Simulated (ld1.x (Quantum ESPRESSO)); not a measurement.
**Ba: generating and testing a TM potential**

Task: generate the file, and judge it by its errors in other configurations, its logarithmic derivatives, its ghosts and its cutoff.

Program: ld1.x (Quantum ESPRESSO) 7.5. Reference atom: PBE, scalar-relativistic, spherical and spin-unpolarised. All values are calculated.

### Step 1. Starting point

The settings as typed:

```json
{"element": "barium (Ba, Z = 56)", "type": "norm-conserving Troullier–Martins (Kleinman–Bylander form)", "frozen core": "[Xe]", "valence charge": "2", "reference configuration": "5d0 6s2 6p0", "partial waves": "6p (bound, empty): rc 3.70 bohr; 5d (bound, empty): rc 3.50 bohr; 6s (bound): rc 3.10 bohr", "local potential": "the s channel", "core correction": "not asked for"}
```

The outer shells as boxes (Hund's rule for the drawing; the calculation is spin-unpolarised):

```
[Xe] core
5d [  ][  ][  ][  ][  ]
6s [↑↓]
6p [  ][  ][  ]
```

The nodes and maxima of the atom's own shells, from an earlier all-electron run, set the scale for the radii.

All-electron outer shells of the reference configuration (PBE, scalar-relativistic, ld1.x):

```csv
shell,level (eV),outermost node (bohr),outermost maximum (bohr)
5s,-33.67,0.80,1.47
5p,-18.74,0.86,1.67
6s,-3.23,1.97,4.16
5d,-2.02,1.00,2.49
6p,-1.24,2.36,5.40
```

### Step 2. Generating the potential

Contents of Ba.in:

```
 &input
   title='Ba', zed=56., rel=1, dft='PBE', iswitch=3,
   config='[Xe] 5d0 6s2 6p0',
   nld=3, rlderiv=4.00, eminld=-2.0, emaxld=5.0, deld=0.02
 /
 &inputp
   pseudotype=2, tm=.true., lloc=0,
   nlcc=.false.,
   file_pseudopw='Ba.UPF', file_wfcaegen='ae.wfc', file_wfcncgen='nc.wfc', file_beta='beta', file_chi='chi'
 /
3
6P  2  1   0.00   0.00  3.70  3.70  0.0
5D  3  2   0.00   0.00  3.50  3.50  0.0
6S  1  0   2.00   0.00  3.10  3.10  0.0
 &test
   configts(1)='5d0 6s2 6p0'
 /
```

On the command line:

```console
$ ld1.x < Ba.in > Ba.out
```

Output in Ba.out (without the banner and most projector matrices):

```text
     Program LD1 v.7.5
     --------------------------- All-electron run ----------------------------

     Ba
     scalar relativistic calculation

     atomic number is 56.00
     dft =PBE   lsd =0 sic =0 latt =0  beta=0.20 tr2=1.0E-14
     Exchange-correlation= PBE
                           (   1   4   3   4   0   0   0)
     mesh =1251 r(mesh) =  99.44933 a.u. xmin = -7.00 dx = 0.01250
     1 Ry =  13.60569312 eV, c = 137.03599908

     n l     nl                  e(Ry)          e(Ha)          e(eV)
     1 0     1S 1( 2.00)     -2738.5853     -1369.2927    -37260.3516
     2 0     2S 1( 2.00)      -432.8599      -216.4299     -5889.3583
     2 1     2P 1( 6.00)      -388.1370      -194.0685     -5280.8732
     3 0     3S 1( 2.00)       -91.3707       -45.6853     -1243.1616
     3 1     3P 1( 6.00)       -77.0351       -38.5175     -1048.1154
     4 0     4S 1( 2.00)       -17.9264        -8.9632      -243.9009
     4 1     4P 1( 6.00)       -13.3031        -6.6515      -180.9974
     3 2     3D 1(10.00)       -56.2210       -28.1105      -764.9254
     5 0     5S 1( 2.00)        -2.4750        -1.2375       -33.6742
     5 1     5P 1( 6.00)        -1.3771        -0.6885       -18.7362
     4 2     4D 1(10.00)        -6.5915        -3.2957       -89.6816
     5 2     5D 1( 0.00)        -0.1483        -0.0742        -2.0184
     6 0     6S 1( 2.00)        -0.2374        -0.1187        -3.2298
     6 1     6P 1( 0.00)        -0.0914        -0.0457        -1.2431

     final scf error:  4.6E-15 reached in  24 iterations

     Etot =  -16271.136493 Ry,   -8135.568246 Ha, -221380.089882 eV

     Ekin =   17177.543448 Ry,    8588.771724 Ha,  233712.384758 eV
     Encl =  -39371.507813 Ry,  -19685.753907 Ha, -535676.653095 eV
     Eh   =    6317.763271 Ry,    3158.881635 Ha,   85957.548284 eV
     Exc  =    -394.935398 Ry,    -197.467699 Ha,   -5373.369828 eV

     normalization and overlap integrals

     s(1S/1S) =  1.000000  <r> =   0.0256  <r2> =    0.0009  r(max) =   0.0164
     s(2S/2S) =  1.000000  <r> =   0.1097  <r2> =    0.0142  r(max) =   0.0930
     s(2P/2P) =  1.000000  <r> =   0.0962  <r2> =    0.0113  r(max) =   0.0742
     s(3S/3S) =  1.000000  <r> =   0.2919  <r2> =    0.0974  r(max) =   0.2657
     s(3P/3P) =  1.000000  <r> =   0.2899  <r2> =    0.0975  r(max) =   0.2591
     s(4S/4S) =  1.000000  <r> =   0.6739  <r2> =    0.5124  r(max) =   0.6217
     s(4P/4P) =  1.000000  <r> =   0.7155  <r2> =    0.5822  r(max) =   0.6535
     s(3D/3D) =  1.000000  <r> =   0.2666  <r2> =    0.0839  r(max) =   0.2148
     s(5S/5S) =  1.000000  <r> =   1.6386  <r2> =    3.0189  r(max) =   1.4728
     s(5P/5P) =  1.000000  <r> =   1.9202  <r2> =    4.1873  r(max) =   1.6689
     s(4D/4D) =  1.000000  <r> =   0.8004  <r2> =    0.7442  r(max) =   0.6957
     s(5D/5D) =  1.000000  <r> =   3.5600  <r2> =   15.5520  r(max) =   2.4897
     s(6S/6S) =  1.000000  <r> =   4.7902  <r2> =   25.9466  r(max) =   4.1564
     s(6P/6P) =  1.000000  <r> =   6.4470  <r2> =   47.4223  r(max) =   5.4040

     ------------------------ End of All-electron run ------------------------

     --------------------- Generating NC pseudopotential ---------------------

      Generating local pot.: lloc=0, matching radius rcloc =   3.1000

      Wfc   6P  rcut= 3.668  Using Troullier-Martins method

      Wfc   5D  rcut= 3.489  Using Troullier-Martins method

     ------------------- End of pseudopotential generation -------------------

     [... the all-electron block is printed once more ...]


     Computing logarithmic derivative in   3.97855
     Computing logarithmic derivative in   3.97855
     Computing the partial wave expansion
       no projector for channel:   0
     R is outside the sphere for l=    1 j= 0.00
     R is outside the sphere for l=    2 j= 0.00

     ---------------------- Testing the pseudopotential ----------------------

     Ba
     scalar relativistic calculation

     atomic number is 56.00   valence charge is  2.00
     dft =PBE   lsd =0 sic =0 latt =0  beta=0.20 tr2=1.0E-14
     mesh =1251 r(mesh) =  99.44933 xmin = -7.00 dx = 0.01250

     n l     nl             e AE (Ry)        e PS (Ry)    De AE-PS (Ry)
     3 2     5D   1( 0.00)       -0.14835       -0.14835       -0.00000
     1 0     6S   1( 2.00)       -0.23738       -0.23738       -0.00000
     2 1     6P   1( 0.00)       -0.09137       -0.09137       -0.00000

     eps = 6.6E-15  iter = 13

     Etot =  -16271.136493 Ry,   -8135.568246 Ha, -221380.089882 eV
     Etotps =    -1.097746 Ry,      -0.548873 Ha,     -14.935602 eV

     Ekin =       0.272502 Ry,       0.136251 Ha,       3.707577 eV
     Encl =      -1.676107 Ry,      -0.838053 Ha,     -22.804594 eV
     Ehrt =       0.751903 Ry,       0.375951 Ha,      10.230159 eV
     Ecxc =      -0.446044 Ry,      -0.223022 Ha,      -6.068743 eV

     ---------------------- End of pseudopotential test ----------------------
```

Wall time 1.9 s (1 thread of Neoverse-V2, shared host). This counts the later configuration tests of the new file too.

All-electron and pseudo partial waves u(r) = r·R(r), from the program's wave files:

```
r (bohr)    5d AE   5d PS
   0.185   0.1443  0.0014
   0.370  -0.0785  0.0110
   0.555  -0.2285  0.0353
   0.740  -0.1913  0.0775
   0.925  -0.0599  0.1370
   1.110   0.0916  0.2094
   1.295   0.2290  0.2878
   1.480   0.3409  0.3641
   1.665   0.4252  0.4312
   1.850   0.4843  0.4844
   2.035   0.5223  0.5217
   2.220   0.5436  0.5438
   2.405   0.5522  0.5530
   2.590   0.5515  0.5524
   2.775   0.5443  0.5448
   2.960   0.5325  0.5327
   3.145   0.5177  0.5178
   3.330   0.5011  0.5011
   3.515   0.4835  0.4835
   3.700   0.4654  0.4654
   3.885   0.4471  0.4471
   4.070   0.4287  0.4287
   4.255   0.4103  0.4103
   4.440   0.3919  0.3919
   4.625   0.3737  0.3737
   4.810   0.3556  0.3556
```

### Step 3. Transferability test

Contents of Ba.test.in:

```
 &input
   title='Ba', zed=56., rel=1, dft='PBE', iswitch=2,
   config='[Xe] 5d0 6s2 6p0'
 /
 &test
   file_pseudo='Ba.UPF', nconf=8,
   configts(1)='5d0 6s2 6p0',
   configts(2)='5d0 6s1 6p0',
   configts(3)='5d0 6s1.5 6p0',
   configts(4)='5d0 6s1 6p1',
   configts(5)='5d1 6s1 6p0',
   configts(6)='5d0 6s0 6p1',
   configts(7)='5d1 6s0 6p0',
   configts(8)='5d0.5 6s1.5 6p0'
 /
```

On the command line:

```console
$ ld1.x < Ba.test.in > Ba.test.out
```

Ba.test.out, the pseudopotential blocks:

```text
     ---------------------- Testing the pseudopotential ----------------------

     Ba
     scalar relativistic calculation

     atomic number is 56.00   valence charge is  2.00
     dft =PBE   lsd =0 sic =0 latt =0  beta=0.20 tr2=1.0E-14
     mesh =1251 r(mesh) =  99.44933 xmin = -7.00 dx = 0.01250

     n l     nl             e AE (Ry)        e PS (Ry)    De AE-PS (Ry)
     3 2     5D   1( 0.00)       -0.14835       -0.14835       -0.00000
     1 0     6S   1( 2.00)       -0.23738       -0.23738       -0.00000
     2 1     6P   1( 0.00)       -0.09137       -0.09137       -0.00000

     eps = 6.7E-15  iter = 13

     Etot =  -16271.136493 Ry,   -8135.568246 Ha, -221380.089881 eV
     Etotps =    -1.097746 Ry,      -0.548873 Ha,     -14.935602 eV

     Ekin =       0.272502 Ry,       0.136251 Ha,       3.707577 eV
     Encl =      -1.676107 Ry,      -0.838053 Ha,     -22.804594 eV
     Ehrt =       0.751903 Ry,       0.375951 Ha,      10.230159 eV
     Ecxc =      -0.446044 Ry,      -0.223022 Ha,      -6.068743 eV

     ---------------------- End of pseudopotential test ----------------------

     ---------------------- Testing the pseudopotential ----------------------

     Ba
     [...]
     n l     nl             e AE (Ry)        e PS (Ry)    De AE-PS (Ry)
     3 2     5D   1( 0.00)       -0.51980       -0.50835       -0.01145  !
     1 0     6S   1( 1.00)       -0.55743       -0.55429       -0.00314
     2 1     6P   1( 0.00)       -0.36654       -0.36696        0.00042

     eps = 8.0E-16  iter = 17

     Etot =  -16270.742401 Ry,   -8135.371201 Ha, -221374.727994 eV
     Etotps =    -0.704308 Ry,      -0.352154 Ha,      -9.582602 eV
     dEtot_ae =       0.394091 Ry
     dEtot_ps =       0.393438 Ry,   Delta E=       0.000653 Ry

     [...]
     ---------------------- End of pseudopotential test ----------------------

     ---------------------- Testing the pseudopotential ----------------------

     Ba
     [...]
     n l     nl             e AE (Ry)        e PS (Ry)    De AE-PS (Ry)
     3 2     5D   1( 0.00)       -0.32586       -0.32265       -0.00321
     1 0     6S   1( 1.50)       -0.39253       -0.39221       -0.00032
     2 1     6P   1( 0.00)       -0.22389       -0.22461        0.00072

     eps = 1.1E-15  iter = 12

     Etot =  -16270.979487 Ry,   -8135.489744 Ha, -221377.953717 eV
     Etotps =    -0.940767 Ry,      -0.470384 Ha,     -12.799792 eV
     dEtot_ae =       0.157005 Ry
     dEtot_ps =       0.156979 Ry,   Delta E=       0.000026 Ry

     [...]
     ---------------------- End of pseudopotential test ----------------------

     ---------------------- Testing the pseudopotential ----------------------

     Ba
     [...]
     n l     nl             e AE (Ry)        e PS (Ry)    De AE-PS (Ry)
     3 2     5D   1( 0.00)       -0.20816       -0.20249       -0.00567  !
     1 0     6S   1( 1.00)       -0.27994       -0.27706       -0.00289
     2 1     6P   1( 1.00)       -0.12773       -0.12786        0.00012

     eps = 6.3E-15  iter = 18

     Etot =  -16270.987348 Ry,   -8135.493674 Ha, -221378.060664 eV
     Etotps =    -0.949905 Ry,      -0.474953 Ha,     -12.924122 eV
     dEtot_ae =       0.149145 Ry
     dEtot_ps =       0.147841 Ry,   Delta E=       0.001304 Ry

     [...]
     ---------------------- End of pseudopotential test ----------------------

     ---------------------- Testing the pseudopotential ----------------------

     Ba
     [...]
     n l     nl             e AE (Ry)        e PS (Ry)    De AE-PS (Ry)
     3 2     5D   1( 1.00)       -0.09938       -0.12857        0.02920  !
     1 0     6S   1( 1.00)       -0.20491       -0.19303       -0.01188  !
     2 1     6P   1( 0.00)       -0.07404       -0.06696       -0.00707  !

     eps = 9.6E-15  iter = 17

     Etot =  -16271.038618 Ry,   -8135.519309 Ha, -221378.758235 eV
     Etotps =    -1.031546 Ry,      -0.515773 Ha,     -14.034898 eV
     dEtot_ae =       0.097874 Ry
     dEtot_ps =       0.066200 Ry,   Delta E=       0.031674 Ry

     [...]
     ---------------------- End of pseudopotential test ----------------------

     ---------------------- Testing the pseudopotential ----------------------

     Ba
     [...]
     n l     nl             e AE (Ry)        e PS (Ry)    De AE-PS (Ry)
     3 2     5D   1( 0.00)       -0.57754       -0.53682       -0.04073  !
     1 0     6S   1( 0.00)       -0.60009       -0.57721       -0.02288  !
     2 1     6P   1( 1.00)       -0.40920       -0.40495       -0.00425

     eps = 6.5E-15  iter = 16

     Etot =  -16270.551345 Ry,   -8135.275673 Ha, -221372.128542 eV
     Etotps =    -0.522894 Ry,      -0.261447 Ha,      -7.114330 eV
     dEtot_ae =       0.585148 Ry
     dEtot_ps =       0.574853 Ry,   Delta E=       0.010295 Ry

     [...]
     ---------------------- End of pseudopotential test ----------------------

     ---------------------- Testing the pseudopotential ----------------------

     Ba
     [...]
     n l     nl             e AE (Ry)        e PS (Ry)    De AE-PS (Ry)
     3 2     5D   1( 1.00)       -0.43498       -0.47656        0.04158  !
     1 0     6S   1( 0.00)       -0.49762       -0.46258       -0.03504  !
     2 1     6P   1( 0.00)       -0.32008       -0.29489       -0.02520  !

     eps = 1.8E-16  iter = 12

     Etot =  -16270.692287 Ry,   -8135.346143 Ha, -221374.046153 eV
     Etotps =    -0.703595 Ry,      -0.351798 Ha,      -9.572899 eV
     dEtot_ae =       0.444206 Ry
     dEtot_ps =       0.394151 Ry,   Delta E=       0.050054 Ry

     [...]
     ---------------------- End of pseudopotential test ----------------------

     ---------------------- Testing the pseudopotential ----------------------

     Ba
     [...]
     n l     nl             e AE (Ry)        e PS (Ry)    De AE-PS (Ry)
     3 2     5D   1( 0.50)       -0.12135       -0.15305        0.03170  !
     1 0     6S   1( 1.50)       -0.21974       -0.21650       -0.00324
     2 1     6P   1( 0.00)       -0.08168       -0.07978       -0.00190

     eps = 1.6E-15  iter = 17

     Etot =  -16271.089625 Ry,   -8135.544812 Ha, -221379.452209 eV
     Etotps =    -1.063233 Ry,      -0.531616 Ha,     -14.466017 eV
     dEtot_ae =       0.046868 Ry
     dEtot_ps =       0.034514 Ry,   Delta E=       0.012354 Ry

     [...]
     ---------------------- End of pseudopotential test ----------------------
```

Excitation and ionisation energies from 5d0 6s2 6p0, with the error of the potential. The frozen-core shift comes from a second all-electron run, not shown, with the core orbitals held at their reference shape; it is that run's ΔE less the relaxed one.

```csv
valence configuration,charge,ΔE all-electron (eV),error AE − PS (meV),frozen-core shift (meV)
5d0 6s1 6p0,+1,5.362,+8.9,+13
5d0 6s1.5 6p0,+0.5,2.136,+0.4,+2.1
5d0 6s1 6p1,0,2.029,+18,+6.2
5d1 6s1 6p0,0,1.332,+431,+28
5d0 6s0 6p1,+1,7.961,+140,+41
5d1 6s0 6p0,+1,6.044,+681,+20
5d0.5 6s1.5 6p0,0,0.638,+168,+8.8
```

### Step 4. Logarithmic derivatives

Taken from the files of the generation run. The phase is arctan(r·u′/u) with u = r·R, unwrapped, with energies in Ry. A pole is an energy at which the radial function vanishes at the test radius. The pseudo phase is shifted by a multiple of π to meet the all-electron one at the reference energy. Levels narrower than the energy grid can be missing from the poles. The last column is the largest difference on the grid between −1 and +1 Ry.

| channel | radius (bohr) | reference (Ry) | poles AE | poles PS | window around the reference with phases within 0.05 rad (Ry) | largest difference near zero (rad) |
| --- | --- | --- | --- | --- | --- | --- |
| s | 3.98 | -0.24 | 0.97 | 0.42, 1.68 | below 0.1 | 2.890 |
| p | 3.98 | -0.09 | -1.33, 1.71 | 1.44 | -1.1 to 0.2 | 0.139 |
| d | 3.98 | -0.15 | 0.20, 3.11 | 0.21, 4.01 | below 0.8 | 0.062 |

Phases (rad) along the scan:

```
E (Ry)    s AE    s PS    d AE    d PS
 -2.00   1.374   1.362   1.386   1.386
 -1.52   1.328   1.318   1.354   1.355
 -1.04   1.243   1.233   1.296   1.298
 -0.56   0.993   0.983   1.119   1.123
 -0.08  -0.560  -0.581  -1.114  -1.113
  0.40  -1.386  -1.542  -1.679  -1.664
  0.88  -1.552  -4.442  -1.901  -1.840
  1.36  -1.641  -4.658  -2.792  -2.213
  1.84  -1.730  -4.735  -4.335  -3.797
  2.32  -1.901  -4.797  -4.581  -4.425
  2.80  -2.825  -4.880  -4.673  -4.578
  3.28  -4.323  -5.104  -4.731  -4.649
  3.76  -4.550  -6.975  -4.784  -4.694
  4.24  -4.632  -7.662  -4.855  -4.728
  4.72  -4.678  -7.783  -5.014  -4.761
```

### Step 5. Cutoff and ghost test in a Bessel basis

This step uses the generator's waves and projectors in a separate script. Basis: spherical Bessel functions vanishing at 20 bohr, q² up to the cutoff; potential fixed at the reference.

All-electron valence levels (Ry): 6p -0.0914, 5d -0.1484, 6s -0.2374. The lowest levels of each channel (Ry) by cutoff; the last column sums, over occupied levels, occupation times the distance from the level at 400 Ry. A positive value at high cutoff is not a bound level.

```
cutoff (Ry)      p #1     p #2     d #1     s #1    f #1  Σ f·Δε (mRy)
          8  -14.1497  -0.0900  -0.1432  -0.2363  0.0825           2.1
         10  -14.1865  -0.0909  -0.1474  -0.2364  0.0825           2.0
         12  -14.3247  -0.0911  -0.1482  -0.2367  0.0825           1.4
         15  -14.3749  -0.0911  -0.1483  -0.2370  0.0825           0.7
         18  -14.5837  -0.0912  -0.1483  -0.2371  0.0825           0.5
         21  -14.7647  -0.0912  -0.1484  -0.2372  0.0825           0.4
        400  -14.9870  -0.0913  -0.1484  -0.2374  0.0825           0.0
```

The sum stays within 10 mRy from 8 Ry and within 1 mRy from 15 Ry. The sum leaves out empty levels, which can need more. Ghost test: ghost state, bound below the all-electron valence or empty levels of the same l: p at -203.9 eV.

### Step 6. What came out

| quantity | value |
| --- | --- |
| cutoffs for 10 and 1 mRy, occupied levels | 8 Ry and 15 Ry |
| bound ghosts | p at -203.91 eV |
| largest test error (AE − PS) | +681 meV, for 5d1 6s0 6p0 |
| largest phase difference near zero energy, channels read | 2.890 rad |

A bound ghost (p) makes it unfit for use: electrons can fall into a state that the atom doesn't have. The worst unpolarised test, 5d1 6s0 6p0, is off by 681 meV on 6.0 eV; by total energies transferability rates as poor. Freezing the core alone would shift it much less, so the error comes from the pseudisation. By its cutoff, 8 Ry for the looser tolerance, it is soft on the atom at that tolerance. Of the channels read, s scatters worst near zero energy, by up to 2.89 rad. A step near π is an extra or missing state, not a misfit of shape. The pseudo curves have a pole with no partner nearby in the atom's: s at 0.42 Ry. At positive energy that is a spurious or a displaced resonance. These are tests on the free atom; a crystal test is still owed.
